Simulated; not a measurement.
# Al2TeC: one candidate of a structure search

Aim: relax a trial structure of Al2TeC and see where it ends.

Method: DFT PBE, scalar-relativistic, plane waves, PAW.

## (1) The system as given

The structure is hexagonal, space group P6mm (No. 183). The conventional cell has a = 5.149 Å, b = 5.149 Å, c = 6.857 Å, α = 90.00°, β = 90.00°, γ = 120.00°. Around Al (site symmetry 6mm) lie 1 C at 1.03 Å. Al (site symmetry 6mm) is surrounded by 1 C at 1.87 Å and 1 Te at 1.94 Å. Te (site symmetry 6mm) is surrounded by 2 Al at 1.94 to 2.01 Å. C (site symmetry 6mm) has 1 Al at 1.03 Å as nearest neighbours.

Coordinates:

```
Al Te C
1.0
     5.14927    0.00000    0.00000
    -2.57463    4.45940    0.00000
     0.00000    0.00000    6.85735
Al Te C
2 1 1
Direct
  0.00000 0.00000 0.71744
  0.00000 0.00000 0.14063
  0.00000 0.00000 0.42413
  0.00000 0.00000 0.86734
```

The cell is invented: random cell by space group and Wyckoff sites (P6mm, No. 183). Its size is a rough estimate.

## (2) Probe: one point on a coarse mesh

Input file input.yaml:

```yaml
crystal:
  lattice:
    - [5.14926851, 0.0, 0.0]
    - [-2.57463426, 4.45939734, 0.0]
    - [0.0, 0.0, 6.85735026]
  atoms:
    - { symbol: Al, position: [0.0, 0.0, 0.71743915] }
    - { symbol: Al, position: [0.0, 0.0, 0.14062717] }
    - { symbol: Te, position: [0.0, 0.0, 0.4241309] }
    - { symbol: C, position: [0.0, 0.0, 0.8673352] }
basis:
  ecutwfc: 420
kpoints:
  mp_grid: { grid: [6, 6, 4] }
hamiltonian:
  xc: pbe
scf:
  occupations: { method: gaussian, width: 0.1 }
  lower_state_search: "off"
output:
  forces: true
  stress: true
  eigenvalues: true
```

The run is started by

```bash
> dft run input.yaml --threads 1 --pin off --max-ram 2048MiB --backend cpu --events-out ev --progress --plain --runs-dir out
```

Log (excerpt; [...] marks lines left out):

```text
Warning: RAYON_NUM_THREADS=1 ignored (pool sized by the plan → 1); use --threads N
[...]
Pseudopotentials: kind: paw
Pseudopotential: Al, paw, valence charge 3, recommended cutoff 420 eV (normal), Al.paw
Pseudopotential: Te, paw, valence charge 16, recommended cutoff 420 eV (normal), Te.paw
Pseudopotential: C, paw, valence charge 4, recommended cutoff 420 eV (normal), C.paw
Functional definition: PBE
[...]
Crystal: 4 atoms, lattice volume = 157.463 Å³
Basis set: ecut = 420 eV, 3113 PW (Γ), exchange–correlation on 72×72×96 points (8 copies of the dense FFT grid, shifted against one another)
Bands: 17, of which v1, the nominal top of the filled ones, is band 13 counted from 1 (12 counted from 0)
Symmetry: 12 space group operations
Space group: P6mm (ITA 183), of the structure as read, at distance tolerance 5.4e-5 Å
k-points: 21 of 144 (time reversal used)
[...]
SCF iter   1: F=—  HF=-8270.108992 eV  |F-HF|=—  |Δ(HF+E_count)|=         —  Δρ=2.48e-2  dr2=1.15e0  ethr=1.77e-3  ⟨swp⟩=9.1  Hψ=2701  notcnv=0
[...]
SCF iter   9: F=-8269.842365 eV  HF=-8269.842365 eV  |F-HF|=2.81e-8  |Δ(HF+E_count)|=   5.56e-7  Δρ=2.84e-6  dr2=1.87e-8  ethr=3.85e-10  ⟨swp⟩=10.9  Hψ=2379  notcnv=0
[...]
SCF converged after 9 iterations
Free energy (F): -8269.842365 eV
[...]
E sigma→0 (E₀):  -8269.842365 eV
Fermi energy:    2.186172 eV
[...]
--- Forces (eV/Å), atoms counted from 1 ---
  atom   1  Al    -0.00000000     0.00000000   -94.58556388
  atom   2  Al     0.00000000     0.00000000   -15.37740111
  atom   3  Te     0.00000000    -0.00000000     2.30755758
  atom   4  C     -0.00000000     0.00000000   107.65552379
[...]
--- Stress (GPa, compression-positive) ---
        0.106128       0.000000       0.000000
        0.000000       0.106128       0.000000
        0.000000       0.000000     171.978717
  P = ⅓ Tr σ = 57.3970 GPa (573.970 kbar)
--- Band table (eV; the first three rows and the last of 21) ---
  k-point 0: bands = ["-36.6613", "-36.3175", "-36.3175", "-35.9739", "-35.9739", "-11.8989", "-7.0748", "-5.7654", "-1.8580", "-1.8580", "-0.1112", "-0.1112", "1.4727", "2.9220", "4.0492", "4.0492", "5.0150"]
[...]
```

Wall time 5.5 s (1 thread of Arm Neoverse V2, shared host); peak memory 0.35 GiB.

The probe gives pressure 57.4 GPa, largest force 107.66 eV/Å, gap on this mesh 1.15 eV. A cheap, loose relaxation comes first.

## (3) A loose first relaxation

input.yaml, as its differences from that of step 2:

```diff
@@ -23 +23,6 @@
   eigenvalues: true
+relax:
+  adjacent_minimum: "off"
+  f_tol: 0.04
+  max_steps: 70
+  cell: { stress_tol: 0.4 }
```

The run is started by

```bash
> dft run input.yaml --threads 1 --pin off --max-ram 2048MiB --backend cpu --events-out ev --progress --plain --runs-dir out
```

Log:

```text
Warning: RAYON_NUM_THREADS=1 ignored (pool sized by the plan → 1); use --threads N
Engine: dft, aarch64-unknown-linux-gnu
[... 5 set-up lines as earlier in the session ...]
  parameter kappa = 0.804
  parameter beta = 0.06672455060314922
  exchange = pbe_x(kappa = kappa, mu = beta*pi^2/3)
  correlation = pbe_c(beta = beta)
Crystal: 4 atoms, lattice volume = 157.463 Å³
Basis set: ecut = 420 eV, 3113 PW (Γ), exchange–correlation on 72×72×96 points (8 copies of the dense FFT grid, shifted against one another)
Bands: 17, of which v1, the nominal top of the filled ones, is band 13 counted from 1 (12 counted from 0)
[... 2 set-up lines as earlier in the session ...]
k-points: 21 of 144 (time reversal used)
Non-local potential: Al, projectors of the file, l = 0: 2, l = 1: 2, l = 2: 1
Non-local potential: Te, projectors of the file, l = 0: 2, l = 1: 2, l = 2: 2, l = 3: 2
Non-local potential: C, projectors of the file, l = 0: 2, l = 1: 2, l = 2: 1
PAW form: soft (Blöchl's): semilocal exchange-correlation on the pseudo side does not see the compensation charge
PAW one-centre angular grid: Al, 110 points (default); XC on 64 Gauss nodes
PAW one-centre angular grid: Te, 590 points (default); XC on 64 Gauss nodes
PAW one-centre angular grid: C, 110 points (default); XC on 64 Gauss nodes
Initial density: superposition of atomic densities (neutral atoms: chi_scale 0, normalization atom), corrected by the library's trained network
Initial wavefunctions: pseudopotential atomic-orbital guess
Functional: x = pbe(κ = 0.804, μ = 0.2195149727645171), c = pbe(β = 0.06672455060314922)
SCF iter   1: F=—  HF=-8270.108992 eV  |F-HF|=—  |Δ(HF+E_count)|=         —  Δρ=2.48e-2  dr2=1.15e0  ethr=1.77e-3  ⟨swp⟩=9.1  Hψ=2701  notcnv=0
preconditioner: auto → Resta (q_TF=auto, 2.021 Å⁻¹)  ε∞=3.2  [insulator: Δε(μ)=0.982 eV  Ē_g=7.963 eV  σ=0.100 eV  W_gap=1.00  n_scr=22 (ndim 8)  ℏωp=11.8 eV  f_vac=0.322  D(μ)=0.00/eV (n_scr^D=0)  ε∞_Penn≈3.2]
SCF iter   2: F=—  HF=-8269.863792 eV  |F-HF|=—  |Δ(HF+E_count)|=   2.45e-1  Δρ=1.11e-2  dr2=1.72e-1  ethr=1.77e-3  ⟨swp⟩=4.0  Hψ=895  notcnv=0
SCF iter   3: F=—  HF=-8269.842404 eV  |F-HF|=—  |Δ(HF+E_count)|=   2.14e-2  Δρ=2.81e-3  dr2=1.80e-2  ethr=6.63e-4  ⟨swp⟩=3.1  Hψ=655  notcnv=0
SCF iter   4: F=—  HF=-8269.843119 eV  |F-HF|=—  |Δ(HF+E_count)|=   7.15e-4  Δρ=1.68e-3  dr2=8.01e-3  ethr=6.91e-5  ⟨swp⟩=2.7  Hψ=771  notcnv=0
SCF iter   5: F=—  HF=-8269.842235 eV  |F-HF|=—  |Δ(HF+E_count)|=   8.84e-4  Δρ=5.79e-4  dr2=1.15e-3  ethr=3.08e-5  ⟨swp⟩=2.9  Hψ=522  notcnv=0
SCF iter   6: F=—  HF=-8269.842401 eV  |F-HF|=—  |Δ(HF+E_count)|=   1.66e-4  Δρ=1.66e-4  dr2=1.27e-4  ethr=4.44e-6  ⟨swp⟩=2.5  Hψ=539  notcnv=0
SCF iter   7: F=—  HF=-8269.842474 eV  |F-HF|=—  |Δ(HF+E_count)|=   7.33e-5  Δρ=4.18e-5  dr2=5.81e-6  ethr=4.89e-7  ⟨swp⟩=3.1  Hψ=595  notcnv=0
SCF iter   8: F=—  HF=-8269.842364 eV  |F-HF|=—  |Δ(HF+E_count)|=   1.10e-4  Δρ=1.24e-5  dr2=2.99e-7  ethr=2.23e-8  ⟨swp⟩=3.0  Hψ=693  notcnv=0
SCF iter   9: F=-8269.842365 eV  HF=-8269.842365 eV  |F-HF|=2.79e-8  |Δ(HF+E_count)|=   5.56e-7  Δρ=2.86e-6  dr2=1.87e-8  ethr=3.85e-10  ⟨swp⟩=10.7  Hψ=2354  notcnv=0
SCF 1 converged in 9 iterations: F = -8269.842365 eV  dr2 = 1.87e-8
relax step   1: F+E_penalty+E_count = -8269.84236498 eV  Δ(F+E_penalty+E_count) = +0.000e0 eV  max|allowed force component| = 1.077e2 eV/Å  Δτ_max = 0.0000 Å  P = +57.397 GPa  Ω = 157.463 Å³  (9 SCF iters, dr2 threshold 1.00e-7 eV, accepted)
Crystal: 4 atoms, lattice volume = 165.222 Å³
Basis set: ecut = 420 eV, 3235 PW (Γ), exchange–correlation on 72×72×96 points (8 copies of the dense FFT grid, shifted against one another)
Initial density: handed on by an earlier stage of this run
Initial wavefunctions: those handed on with the density
SCF iter   1: F=—  HF=-8291.316656 eV  |F-HF|=—  |Δ(HF+E_count)|=         —  Δρ=3.46e-2  dr2=2.37e0  ethr=3.10e-3  ⟨swp⟩=7.5  Hψ=2279  notcnv=0
preconditioner: auto → Resta (q_TF=auto, 2.005 Å⁻¹)  ε∞=3.3  [insulator: Δε(μ)=1.232 eV  Ē_g=7.590 eV  σ=0.100 eV  W_gap=1.00  n_scr=22 (ndim 8)  ℏωp=11.6 eV  f_vac=0.317  D(μ)=0.00/eV (n_scr^D=0)  ε∞_Penn≈3.3]
SCF iter   2: F=—  HF=-8290.776918 eV  |F-HF|=—  |Δ(HF+E_count)|=   5.40e-1  Δρ=1.63e-2  dr2=4.65e-1  ethr=3.10e-3  ⟨swp⟩=3.0  Hψ=829  notcnv=0
SCF iter   3: F=—  HF=-8290.683254 eV  |F-HF|=—  |Δ(HF+E_count)|=   9.37e-2  Δρ=7.17e-3  dr2=7.51e-2  ethr=1.79e-3  ⟨swp⟩=2.5  Hψ=595  notcnv=0
SCF iter   4: F=—  HF=-8290.668128 eV  |F-HF|=—  |Δ(HF+E_count)|=   1.51e-2  Δρ=2.47e-3  dr2=8.19e-3  ethr=2.89e-4  ⟨swp⟩=1.2  Hψ=539  notcnv=0
SCF iter   5: F=—  HF=-8290.667055 eV  |F-HF|=—  |Δ(HF+E_count)|=   1.07e-3  Δρ=5.00e-4  dr2=5.78e-4  ethr=3.15e-5  ⟨swp⟩=2.6  Hψ=501  notcnv=0
SCF iter   6: F=—  HF=-8290.667242 eV  |F-HF|=—  |Δ(HF+E_count)|=   1.87e-4  Δρ=1.53e-4  dr2=6.93e-5  ethr=2.22e-6  ⟨swp⟩=2.5  Hψ=547  notcnv=0
SCF iter   7: F=—  HF=-8290.667629 eV  |F-HF|=—  |Δ(HF+E_count)|=   3.88e-4  Δρ=4.65e-5  dr2=6.53e-6  ethr=2.66e-7  ⟨swp⟩=2.0  Hψ=619  notcnv=0
SCF iter   8: F=-8290.667638 eV  HF=-8290.667637 eV  |F-HF|=5.96e-7  |Δ(HF+E_count)|=   7.64e-6  Δρ=9.48e-6  dr2=2.02e-7  ethr=1.54e-9  ⟨swp⟩=7.0  Hψ=2242  notcnv=0
SCF 2 converged in 8 iterations: F = -8290.667638 eV  dr2 = 2.02e-7
relax step   2: F+E_penalty+E_count = -8290.66763759 eV  Δ(F+E_penalty+E_count) = -2.083e1 eV  max|allowed force component| = 3.859e1 eV/Å  Δτ_max = 0.1576 Å  P = +29.351 GPa  Ω = 165.222 Å³  energy of the carried Pulay correction = -3.407e-3 eV  (8 SCF iters, dr2 threshold 4.00e-7 eV, accepted)
Crystal: 4 atoms, lattice volume = 173.116 Å³
Basis set: ecut = 420 eV, 3403 PW (Γ), exchange–correlation on 72×72×96 points (8 copies of the dense FFT grid, shifted against one another)
SCF iter   1: F=—  HF=-8296.918922 eV  |F-HF|=—  |Δ(HF+E_count)|=         —  Δρ=2.31e-2  dr2=1.93e0  ethr=3.10e-3  ⟨swp⟩=7.3  Hψ=2132  notcnv=0
preconditioner: auto → Resta (q_TF=auto, 1.989 Å⁻¹)  ε∞=3.4  [insulator: Δε(μ)=0.757 eV  Ē_g=7.363 eV  σ=0.100 eV  W_gap=1.00  n_scr=22 (ndim 8)  ℏωp=11.3 eV  f_vac=0.287  D(μ)=0.00/eV (n_scr^D=0)  ε∞_Penn≈3.4]
SCF iter   2: F=—  HF=-8296.534486 eV  |F-HF|=—  |Δ(HF+E_count)|=   3.84e-1  Δρ=1.09e-2  dr2=2.87e-1  ethr=3.10e-3  ⟨swp⟩=3.0  Hψ=832  notcnv=0
SCF iter   3: F=—  HF=-8296.474535 eV  |F-HF|=—  |Δ(HF+E_count)|=   6.00e-2  Δρ=2.87e-3  dr2=2.21e-2  ethr=1.10e-3  ⟨swp⟩=2.2  Hψ=583  notcnv=0
SCF iter   4: F=—  HF=-8296.467938 eV  |F-HF|=—  |Δ(HF+E_count)|=   6.60e-3  Δρ=1.02e-3  dr2=2.89e-3  ethr=8.51e-5  ⟨swp⟩=2.0  Hψ=623  notcnv=0
SCF iter   5: F=—  HF=-8296.467379 eV  |F-HF|=—  |Δ(HF+E_count)|=   5.59e-4  Δρ=2.89e-4  dr2=4.20e-4  ethr=1.11e-5  ⟨swp⟩=2.5  Hψ=501  notcnv=0
SCF iter   6: F=—  HF=-8296.467447 eV  |F-HF|=—  |Δ(HF+E_count)|=   6.78e-5  Δρ=1.11e-4  dr2=4.49e-5  ethr=1.61e-6  ⟨swp⟩=2.1  Hψ=493  notcnv=0
SCF iter   7: F=—  HF=-8296.467390 eV  |F-HF|=—  |Δ(HF+E_count)|=   5.75e-5  Δρ=3.26e-5  dr2=2.98e-6  ethr=1.73e-7  ⟨swp⟩=2.5  Hψ=666  notcnv=0
SCF iter   8: F=-8296.467394 eV  HF=-8296.467394 eV  |F-HF|=2.78e-7  |Δ(HF+E_count)|=   4.57e-6  Δρ=6.82e-6  dr2=1.49e-7  ethr=1.54e-9  ⟨swp⟩=8.7  Hψ=2024  notcnv=0
SCF 3 converged in 8 iterations: F = -8296.467394 eV  dr2 = 1.49e-7
relax step   3: F+E_penalty+E_count = -8296.46739448 eV  Δ(F+E_penalty+E_count) = -5.800e0 eV  max|allowed force component| = 1.458e1 eV/Å  Δτ_max = 0.0982 Å  P = +16.215 GPa  Ω = 173.116 Å³  energy of the carried Pulay correction = -6.710e-3 eV  (8 SCF iters, dr2 threshold 4.00e-7 eV, accepted)
[... from here on, the SCF cycles and remarks between the steps are left out ...]
relax step   4: F+E_penalty+E_count = -8298.65477109 eV  Δ(F+E_penalty+E_count) = -2.187e0 eV  max|allowed force component| = 6.363e0 eV/Å  Δτ_max = 0.0309 Å  P = +8.121 GPa  Ω = 181.097 Å³  energy of the carried Pulay correction = -9.893e-3 eV  (8 SCF iters, dr2 threshold 4.00e-7 eV, accepted)
relax step   5: F+E_penalty+E_count = -8299.54994780 eV  Δ(F+E_penalty+E_count) = -8.952e-1 eV  max|allowed force component| = 2.130e0 eV/Å  Δτ_max = 0.0220 Å  P = +2.413 GPa  Ω = 189.602 Å³  energy of the carried Pulay correction = -1.313e-2 eV  (8 SCF iters, dr2 threshold 4.00e-7 eV, accepted)
relax step   6: F+E_penalty+E_count = -8299.70162944 eV  Δ(F+E_penalty+E_count) = -1.517e-1 eV  max|allowed force component| = 9.939e-2 eV/Å  Δτ_max = 0.0241 Å  P = +0.118 GPa  Ω = 194.724 Å³  energy of the carried Pulay correction = -1.500e-2 eV  (9 SCF iters, dr2 threshold 4.00e-7 eV, accepted)
relax step   7: F+E_penalty+E_count = -8299.70687206 eV  Δ(F+E_penalty+E_count) = -5.243e-3 eV  max|allowed force component| = 8.621e-2 eV/Å  Δτ_max = 0.0016 Å  P = +0.007 GPa  Ω = 192.604 Å³  energy of the carried Pulay correction = -1.423e-2 eV  (7 SCF iters, dr2 threshold 4.00e-7 eV, accepted)
relax step   8: F+E_penalty+E_count = -8299.71928005 eV  Δ(F+E_penalty+E_count) = -1.241e-2 eV  max|allowed force component| = 7.943e-2 eV/Å  Δτ_max = 0.0032 Å  P = -0.204 GPa  Ω = 182.748 Å³  energy of the carried Pulay correction = -1.053e-2 eV  (7 SCF iters, dr2 threshold 4.00e-7 eV, accepted)
relax step   9: F+E_penalty+E_count = -8299.72527085 eV  Δ(F+E_penalty+E_count) = -5.991e-3 eV  max|allowed force component| = 7.733e-2 eV/Å  Δτ_max = 0.0005 Å  P = -0.211 GPa  Ω = 175.528 Å³  energy of the carried Pulay correction = -7.688e-3 eV  (7 SCF iters, dr2 threshold 3.94e-7 eV, accepted)
relax step  10: F+E_penalty+E_count = -8299.73117210 eV  Δ(F+E_penalty+E_count) = -5.901e-3 eV  max|allowed force component| = 3.207e-2 eV/Å  Δτ_max = 0.0016 Å  P = -0.102 GPa  Ω = 167.170 Å³  energy of the carried Pulay correction = -4.237e-3 eV  (7 SCF iters, dr2 threshold 4.00e-7 eV, accepted)
relax step  11: F+E_penalty+E_count = -8299.79191097 eV  Δ(F+E_penalty+E_count) = -6.074e-2 eV  max|allowed force component| = 5.859e-2 eV/Å  Δτ_max = 0.0000 Å  P = +0.246 GPa  Ω = 167.170 Å³  stress off target by 6.96e-1 GPa  SCF on the basis re-selected at this cell (its energy is not comparable with the rows above)  (8 SCF iters)
relax step  12: F+E_penalty+E_count = -8299.79307699 eV  Δ(F+E_penalty+E_count) = -1.166e-3 eV  max|allowed force component| = 6.567e-3 eV/Å  Δτ_max = 0.0020 Å  P = +0.113 GPa  Ω = 168.629 Å³  energy of the carried Pulay correction = -4.259e-4 eV  (7 SCF iters, dr2 threshold 4.00e-7 eV, accepted)
iter 1 solved again at ethr=2.84e-7 eV; its pass at ethr=3.10e-3 eV (dr2=7.40e-5 eV) is discarded
SCF iter   1: F=—  HF=-8299.792864 eV  |F-HF|=—  |Δ(HF+E_count)|=         —  Δρ=6.40e-5  dr2=3.83e-7  ethr=2.84e-7  ⟨swp⟩=3.6  Hψ=3151  notcnv=0
preconditioner: auto → LDOS  [metal: Δε(μ)=0.019 eV  Ē_g=6.464 eV  σ=0.100 eV  W_gap=0.11  n_scr=22 (ndim 8)  ℏωp=11.4 eV  f_vac=0.061  D(μ)=5.51/eV (n_scr^D=36)  β→1.0]
SCF iter   2: F=—  HF=-8299.793502 eV  |F-HF|=—  |Δ(HF+E_count)|=   6.38e-4  Δρ=6.95e-6  dr2=1.15e-7  ethr=1.47e-9  ⟨swp⟩=2.5  Hψ=673  notcnv=0
SCF iter   3: F=—  HF=-8299.793502 eV  |F-HF|=—  |Δ(HF+E_count)|=   8.38e-9  Δρ=3.08e-6  dr2=1.99e-8  ethr=4.44e-10  ⟨swp⟩=2.7  Hψ=583  notcnv=0
SCF iter   4: F=—  HF=-8299.793502 eV  |F-HF|=—  |Δ(HF+E_count)|=   3.75e-8  Δρ=2.14e-6  dr2=1.53e-8  ethr=7.64e-11  ⟨swp⟩=2.8  Hψ=628  notcnv=0
SCF iter   5: F=-8299.793502 eV  HF=-8299.793502 eV  |F-HF|=4.06e-10  |Δ(HF+E_count)|=   2.04e-9  Δρ=8.85e-7  dr2=2.33e-9  ethr=9.85e-12  ⟨swp⟩=4.4  Hψ=1777  notcnv=0
SCF 13 converged in 5 iterations: F = -8299.793502 eV  dr2 = 2.33e-9
relax step  13: F+E_penalty+E_count = -8299.79350221 eV  Δ(F+E_penalty+E_count) = -4.252e-4 eV  max|allowed force component| = 6.526e-3 eV/Å  Δτ_max = 0.0000 Å  P = +0.113 GPa  Ω = 168.629 Å³  stress off target by 3.27e-1 GPa  SCF on the basis re-selected at this cell (its energy is not comparable with the rows above)  (5 SCF iters)
basis re-selected at this cell: Δ(F+E_penalty+E_count) = -4.252e-4 eV, ΔP = -0.000 GPa vs the last step (what re-selecting the basis moved, of the pressure what is left beyond the Pulay correction that the steps carried, after the strain that the cell walked since its last selection, with what the two solves' SCF thresholds leave and, on support functions, any second-order correction that the steps lacked; it is no measure of the basis error at this ecutwfc). This SCF's stress stands 3.27e-1 GPa from its target on what of the cell is left free (relax.cell.stress_tol is 4.00e-1 GPa) and its largest allowed force component is 6.53e-3 eV/Å (relax.f_tol is 4.00e-2 eV/Å): within both
SCF converged after 5 iterations
Free energy (F): -8299.793502 eV
Harris-Foulkes:  -8299.793502 eV  (|F-HF|=4.06e-10)
Internal energy: -8299.765927 eV  (E = F + TS)
E sigma→0 (E₀):  -8299.779715 eV
Entropy (-TS):   -0.027575 eV (-6.894 meV/atom)
Fermi energy:    0.788830 eV
--- Per-component energies (eV) ---
  E_band       = -410.484533
  E_kinetic    = 303.942964
  E_local      = -2553.002498  (includes V_loc(G=0)·N_el)
  E_nonlocal   = -260.178771
  E_hartree    = 1352.526573
  E_xc         = -244.540552
  E_vxc        = -211.568328  (∫ρ·V_xc dr)
  E_paw        = -5696.663628  (= ΣΔE_a)
  E_vpaw       = -394.730390  (= ΣTr[D̂ρ^β])
  E_aug_tail   = -0.000194  (compensation charges beyond the density's cutoff)
  E_ewald      = -1201.849820
  E_smearing   = -0.027575  (= −TS)
  E_closure    = 0.000000  (closes the sum)
  Σ components = -8299.793502   (vs F -8299.793502, Δ=0.00e0)
--- Forces (eV/Å), atoms counted from 1 ---
  atom   1  Al     0.00000000     0.00000000     0.00234871
  atom   2  Al     0.00000000     0.00000000    -0.00624713
  atom   3  Te    -0.00000000     0.00000000    -0.00262812
  atom   4  C      0.00000000    -0.00000000     0.00652612
  max |Σ_I F_I| component: 4.25e-7 eV/Å
--- Stress (GPa, compression-positive) ---
        0.006778       0.000000      -0.000000
        0.000000       0.006778      -0.000000
       -0.000000      -0.000000       0.326888
  P = ⅓ Tr σ = 0.1135 GPa (1.135 kbar)
--- Band table (eV; the first three rows and the last of 21) ---
  k-point 0: bands = ["-35.7319", "-35.6239", "-35.6239", "-35.4428", "-35.4428", "-10.3559", "-8.5163", "-5.2687", "-2.2366", "-0.2321", "-0.2321", "0.0399", "0.9337", "0.9337", "3.9012", "3.9555", "3.9555"]
  k-point 1: bands = ["-35.7319", "-35.6239", "-35.6239", "-35.4428", "-35.4428", "-10.3424", "-8.5770", "-4.9779", "-2.8709", "-0.1929", "-0.1929", "0.7515", "0.8277", "0.8277", "3.3557", "4.3108", "4.3108"]
  k-point 2: bands = ["-35.7319", "-35.6239", "-35.6239", "-35.4428", "-35.4428", "-10.3284", "-8.6353", "-4.5058", "-3.5698", "-0.1471", "-0.1471", "0.7212", "0.7212", "1.6136", "2.6168", "4.6279", "5.0844"]
  k-point 20: bands = ["-35.7318", "-35.6239", "-35.6239", "-35.4427", "-35.4427", "-10.1548", "-8.5281", "-4.2573", "-3.3361", "-1.1967", "-1.1967", "-0.0230", "-0.0230", "2.2657", "3.5693", "3.5693", "3.7592"]
--- Relaxed structure (11 steps of the walk, 11 accepted, 2 SCFs on fresh bases) ---
  F+E_penalty+E_count = -8299.79350221 eV   max|allowed force component| = 6.526e-3 eV/Å   (the final SCF, on the basis selected at the relaxed cell)
  cell:  # Å, volume = 168.6290 Å³
    - [4.772078662836646, 2.675293439771316e-9, 6.425661585497952e-33]
    - [-2.3860393337351953, 4.1327413495365635, -2.8183589987700067e-33]
    - [6.274365081773172e-33, -1.700259561570944e-32, 8.550400234124838]
  atoms:
    - { symbol: Al, position: [4.4007495386766725e-34, 3.1472987005028683e-34, 0.7036377348014955] }
    - { symbol: Al, position: [-3.053302677197688e-34, -8.26560029866111e-34, 0.12112569476646269] }
    - { symbol: Te, position: [-1.0989951411668967e-34, -1.1431282794879247e-34, 0.41240259322633366] }
    - { symbol: C, position: [-2.484517203120906e-35, 6.261429877646175e-34, 0.9123663972057082] }
```

Wall time 73 s (1 thread of Arm Neoverse V2, shared host); peak memory 0.38 GiB.

Relaxation path:

| step | energy from step 1 (eV/cell) | largest force component (eV/Å) | pressure (GPa) | volume (Å³) |
| --- | --- | --- | --- | --- |
| 1 | 0.0000 | 107.6555 | 57.40 | 157.46 |
| 2 | -20.8253 | 38.5948 | 29.35 | 165.22 |
| 3 | -26.6250 | 14.5791 | 16.21 | 173.12 |
| 4 | -28.8124 | 6.3632 | 8.12 | 181.10 |
| 5 | -29.7076 | 2.1300 | 2.41 | 189.60 |
| 6 | -29.8593 | 0.0994 | 0.12 | 194.72 |
| 7 | -29.8645 | 0.0862 | 0.01 | 192.60 |
| 8 | -29.8769 | 0.0794 | -0.20 | 182.75 |
| 9 | -29.8829 | 0.0773 | -0.21 | 175.53 |
| 10 | -29.8888 | 0.0321 | -0.10 | 167.17 |
| 11 | -29.9495 | 0.0586 | 0.25 | 167.17 |
| 12 | -29.9507 | 0.0066 | 0.11 | 168.63 |
| 13 | -29.9511 | 0.0065 | 0.11 | 168.63 |

Step 1 is the start. Steps 11, 13 each repeat the geometry before them on a plane-wave basis chosen anew, so the energy can jump there without any move.

|  | before | after | change |
| --- | --- | --- | --- |
| a (Å) | 5.149 | 4.772 | -7.3 % |
| b (Å) | 5.149 | 4.772 | -7.3 % |
| c (Å) | 6.857 | 8.550 | +24.7 % |
| volume (Å³/atom) | 39.37 | 42.16 | +7.1 % |
| shortest distance (Å) | 1.028 | 1.785 | +73.6 % |
| space group (0.01 Å) | P6mm | P6/mmm | changed |

(Part 1 of 2 ends here.)
